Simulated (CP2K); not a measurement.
**SiCNCl2 (SMILES N#C[Si](Cl)Cl) at UBLYP-D3(BJ)/DZVP-MOLOPT-SR-GTH (core potential)**

Aim: the vertical doublet–quartet gap of SiCNCl2 at UBLYP-D3(BJ)/DZVP-MOLOPT-SR-GTH (core potential), from 2 runs. 

The results are computed with CP2K 2026.2.

## Step 1: The structure to begin with

SiCNCl2: 5 atoms, total charge 0, spin state doublet. SMILES: `N#C[Si](Cl)Cl`. The shape is that of a PBE0-D4/def2-TZVP optimisation.

Bond lengths: N1–C2 1.153 Å, C2–Si3 1.837 Å, Si3–Cl4 2.030 Å, Si3–Cl5 2.030 Å. Angles: N1–C2–Si3 173.8°, C2–Si3–Cl4 108.0°, C2–Si3–Cl5 108.0°, Cl4–Si3–Cl5 112.0°.

## Step 2: A single-point energy at UBLYP-D3(BJ)/DZVP-MOLOPT-SR-GTH (core potential)

Input file run.inp:

```
&GLOBAL
   PROJECT run
   RUN_TYPE ENERGY
   PRINT_LEVEL MEDIUM
&END GLOBAL

&FORCE_EVAL
   METHOD QUICKSTEP
   &DFT
      BASIS_SET_FILE_NAME BASIS_MOLOPT
      POTENTIAL_FILE_NAME GTH_POTENTIALS
      MULTIPLICITY 2
      UNRESTRICTED_KOHN_SHAM T
      ! Quickstep
      &QS
         METHOD GPW
         EPS_DEFAULT 1.0E-10
      &END QS
      &MGRID
         CUTOFF 400
         REL_CUTOFF 50
         NGRIDS 4
      &END MGRID
      &POISSON
         PERIODIC NONE
         POISSON_SOLVER MULTIPOLE
      &END POISSON
      &SCF
         SCF_GUESS ATOMIC
         EPS_SCF 1.0E-06
         MAX_SCF 50
         &OT
            MINIMIZER DIIS
            PRECONDITIONER FULL_SINGLE_INVERSE
         &END OT
         &OUTER_SCF
            EPS_SCF 1.0E-06
            MAX_SCF 8
         &END OUTER_SCF
      &END SCF
      &XC
         &XC_FUNCTIONAL BLYP
         &END XC_FUNCTIONAL
         &VDW_POTENTIAL
            POTENTIAL_TYPE PAIR_POTENTIAL
            &PAIR_POTENTIAL
               TYPE DFTD3(BJ)
               PARAMETER_FILE_NAME dftd3.dat
               REFERENCE_FUNCTIONAL BLYP
               R_CUTOFF 15
            &END PAIR_POTENTIAL
         &END VDW_POTENTIAL
      &END XC
      ! extra output
      &PRINT
         &MOMENTS
            PERIODIC F
            REFERENCE COM
            MAX_MOMENT 1
         &END MOMENTS
         &MO_CUBES
            NLUMO 5
            NHOMO -1
            WRITE_CUBE F
         &END MO_CUBES
         &HIRSHFELD OFF
         &END HIRSHFELD
      &END PRINT
   &END DFT
   ! atoms, cell and kinds
   &SUBSYS
      ! vacuum box
      &CELL
         ABC 10.2 10.5 9.5
         PERIODIC NONE
      &END CELL
      &COORD
         SCALED T
         N    0.65463235   0.33356667   0.63112632
         C    0.60347549   0.39169048   0.54397895
         Si   0.53488725   0.47674762   0.39183158
         Cl   0.34536765   0.42156667   0.36887368
         Cl   0.55066176   0.66643333   0.42941053
      &END COORD
      &KIND N
         BASIS_SET DZVP-MOLOPT-SR-GTH-q5
         POTENTIAL GTH-BLYP-q5
      &END KIND
      &KIND C
         BASIS_SET DZVP-MOLOPT-SR-GTH-q4
         POTENTIAL GTH-BLYP-q4
      &END KIND
      &KIND Si
         BASIS_SET DZVP-MOLOPT-SR-GTH-q4
         POTENTIAL GTH-BLYP-q4
      &END KIND
      &KIND Cl
         BASIS_SET DZVP-MOLOPT-SR-GTH-q7
         POTENTIAL GTH-BLYP-q7
      &END KIND
   &END SUBSYS
&END FORCE_EVAL
```

Launch:

```console
$ OMP_NUM_THREADS=1 cp2k.psmp run.inp > run.out
```

The program printed:

```text
CP2K| version string:                                       CP2K version 2026.2
[...]
 GLOBAL| Method name                                                        CP2K
[...]
 GLOBAL| Run type                                                         ENERGY
[...]
 DFT| Spin unrestricted (spin-polarized) Kohn-Sham calculation               UKS
 DFT| Multiplicity                                                             2
[...]
 DFT| Charge                                                                   0
[...]
 FUNCTIONAL| BECKE88:
 FUNCTIONAL| LYP:
[...]
 QS| Method:                                                                 GPW
[...]
 QS| Density cutoff [a.u.]:                                                200.0
[...]
 QS| Relative density cutoff [a.u.]:                                        25.0
[...]
                             - Atoms:                                          5
[...]
                             - Spherical basis functions:                     65
[...]
 Number of electrons:                                                         14
[...]
     1 OT DIIS     0.80E-01    1.5     0.08042211       -47.5355815941 -4.75E+01
[...]
    40 OT DIIS     0.80E-01    1.5     0.00000085       -49.3878506766 -6.31E-10
  *** SCF run converged in    40 steps ***
[...]
  Overlap energy of the core charge distribution:               0.00000701516182
  Self energy of the core charge distribution:               -115.96792146717236
  Core Hamiltonian energy:                                     29.04188533879633
  Hartree energy:                                              48.61806812993988
  Exchange-correlation energy:                                -11.06466644785090
  Dispersion energy:                                           -0.01522324551530
  Total energy:                                               -49.38785067664054
[...]
                     Mulliken Population Analysis
 #  Atom  Element  Kind  Atomic population (alpha,beta) Net charge  Spin moment
       1     N        1         2.724371     2.663737    -0.388108     0.060634
       2     C        2         1.874289     1.847739     0.277972     0.026551
       3     Si       3         2.245846     1.522774     0.231380     0.723072
       4     Cl       4         3.577867     3.483081    -0.060948     0.094787
       5     Cl       4         3.577627     3.482669    -0.060296     0.094958
 # Total charge and spin       14.000000    13.000000    -0.000000     1.000000
[...]
  Dipole moment [Debye]
    X= -0.9175490E+00 Y=  0.1248634E+01 Z= -0.2231971E+01  Total=      2.7171078
[...]
 HOMO - LUMO gap [eV] :    3.884230
 ENERGY| Total FORCE_EVAL ( QS ) energy [hartree]            -49.387850676640539
[...]
```

Run time: 65 s. Hardware: 1 thread of Arm Neoverse V2, shared host; peak memory 1 GiB.

## Step 3: The quartet at the same level

Input file gas.inp:

```
&GLOBAL
  PROJECT gas
  RUN_TYPE ENERGY
  PRINT_LEVEL MEDIUM
&END GLOBAL

&FORCE_EVAL
  METHOD Quickstep
  &DFT
    BASIS_SET_FILE_NAME BASIS_MOLOPT
    POTENTIAL_FILE_NAME GTH_POTENTIALS
    MULTIPLICITY 4
    UNRESTRICTED_KOHN_SHAM T
    &QS
      METHOD GPW
      EPS_DEFAULT 1.0E-10
    &END QS
    &MGRID
      CUTOFF 400
      REL_CUTOFF 50
      NGRIDS 4
    &END MGRID
    &POISSON
      PERIODIC NONE
      POISSON_SOLVER MULTIPOLE
    &END POISSON
    &SCF
      SCF_GUESS ATOMIC
      EPS_SCF 1.0E-06
      MAX_SCF 50
      &OT
        MINIMIZER DIIS
        PRECONDITIONER FULL_ALL
      &END OT
      &OUTER_SCF
        EPS_SCF 1.0E-06
        MAX_SCF 10
      &END OUTER_SCF
    &END SCF
    &XC
      &XC_FUNCTIONAL BLYP
      &END XC_FUNCTIONAL
      &VDW_POTENTIAL
        POTENTIAL_TYPE PAIR_POTENTIAL
        &PAIR_POTENTIAL
          TYPE DFTD3(BJ)
          PARAMETER_FILE_NAME dftd3.dat
          REFERENCE_FUNCTIONAL BLYP
          R_CUTOFF 15
        &END PAIR_POTENTIAL
      &END VDW_POTENTIAL
    &END XC
    &PRINT
      &MOMENTS
        PERIODIC F
        REFERENCE COM
        MAX_MOMENT 1
      &END MOMENTS
      &MO_CUBES
        NLUMO 5
        NHOMO -1
        WRITE_CUBE F
      &END MO_CUBES
      &HIRSHFELD OFF
      &END HIRSHFELD
    &END PRINT
  &END DFT
  &SUBSYS
    &CELL
      ABC 10.2 10.5 9.5
      PERIODIC NONE
    &END CELL
    &COORD
      N      1.201600    -1.321300     1.493500
      C      0.679800    -0.711000     0.665600
      Si    -0.019800     0.182100    -0.779800
      Cl    -1.952900    -0.397300    -0.997900
      Cl     0.141100     2.173800    -0.422800
    &END COORD
    &TOPOLOGY
      &CENTER_COORDINATES
      &END CENTER_COORDINATES
    &END TOPOLOGY
    &KIND N
      BASIS_SET DZVP-MOLOPT-SR-GTH-q5
      POTENTIAL GTH-BLYP-q5
    &END KIND
    &KIND C
      BASIS_SET DZVP-MOLOPT-SR-GTH-q4
      POTENTIAL GTH-BLYP-q4
    &END KIND
    &KIND Si
      BASIS_SET DZVP-MOLOPT-SR-GTH-q4
      POTENTIAL GTH-BLYP-q4
    &END KIND
    &KIND Cl
      BASIS_SET DZVP-MOLOPT-SR-GTH-q7
      POTENTIAL GTH-BLYP-q7
    &END KIND
  &END SUBSYS
&END FORCE_EVAL
```

Launch:

```console
$ OMP_NUM_THREADS=1 cp2k.psmp -i gas.inp -o gas.out
```

The program printed:

```text
CP2K| version string:                                       CP2K version 2026.2
[...]
 GLOBAL| Method name                                                        CP2K
[...]
 GLOBAL| Run type                                                         ENERGY
[...]
 DFT| Spin unrestricted (spin-polarized) Kohn-Sham calculation               UKS
 DFT| Multiplicity                                                             4
[...]
 DFT| Charge                                                                   0
[...]
 FUNCTIONAL| BECKE88:
 FUNCTIONAL| LYP:
[...]
 QS| Method:                                                                 GPW
[...]
 QS| Density cutoff [a.u.]:                                                200.0
[...]
 QS| Relative density cutoff [a.u.]:                                        25.0
[...]
                             - Atoms:                                          5
[...]
                             - Spherical basis functions:                     65
[...]
 Number of electrons:                                                         15
[...]
     1 OT DIIS     0.15E+00    1.4     0.09668828       -47.3397964274 -4.73E+01
[...]
    19 OT DIIS     0.15E+00    1.6     0.00000099       -49.1802521250 -3.69E-10
  *** SCF run converged in    19 steps ***
[...]
  Overlap energy of the core charge distribution:               0.00000701516193
  Self energy of the core charge distribution:               -115.96792146717236
  Core Hamiltonian energy:                                     29.34750347825617
  Hartree energy:                                              48.55351551072930
  Exchange-correlation energy:                                -11.09813341661356
  Dispersion energy:                                           -0.01522324534529
  Total energy:                                               -49.18025212498382
[...]
                     Mulliken Population Analysis
 #  Atom  Element  Kind  Atomic population (alpha,beta) Net charge  Spin moment
       1     N        1         3.080052     2.238664    -0.318716     0.841389
       2     C        2         2.243575     1.482983     0.273441     0.760592
       3     Si       3         2.432292     1.463461     0.104247     0.968831
       4     Cl       4         3.621673     3.408489    -0.030162     0.213185
       5     Cl       4         3.622407     3.406403    -0.028810     0.216004
 # Total charge and spin       15.000000    12.000000    -0.000000     3.000000
[...]
  Dipole moment [Debye]
    X= -0.8783745E+00 Y=  0.1093505E+01 Z= -0.1626605E+01  Total=      2.1478217
[...]
 HOMO - LUMO gap [eV] :    0.633988
 ENERGY| Total FORCE_EVAL ( QS ) energy [hartree]            -49.180252124983824
[...]
```

Wall time 1.9 min (1 thread of Arm Neoverse V2, shared host); peak memory 1 GiB.

## Step 4: Outcome

Level: UBLYP-D3(BJ)/DZVP-MOLOPT-SR-GTH (core potential).

```
                                        quantity          value
                           doublet: total energy   -49.38785 Eh
                          doublet: dipole moment         2.72 D
     doublet: HOMO energy (highest over α and β)       -6.04 eV
      doublet: LUMO energy (lowest over α and β)       -4.36 eV
                      doublet: dispersion energy  -39.97 kJ/mol
                                   doublet: ⟨S²⟩          0.752
                           quartet: total energy   -49.18025 Eh
                          quartet: dipole moment         2.15 D
     quartet: HOMO energy (highest over α and β)       -2.91 eV
                      quartet: dispersion energy  -39.97 kJ/mol
                                   quartet: ⟨S²⟩          3.756
vertical energy of the quartet above the doublet       5.649 eV
```

In words: At this shape the quartet lies 5.65 eV (545 kJ/mol) above the doublet.
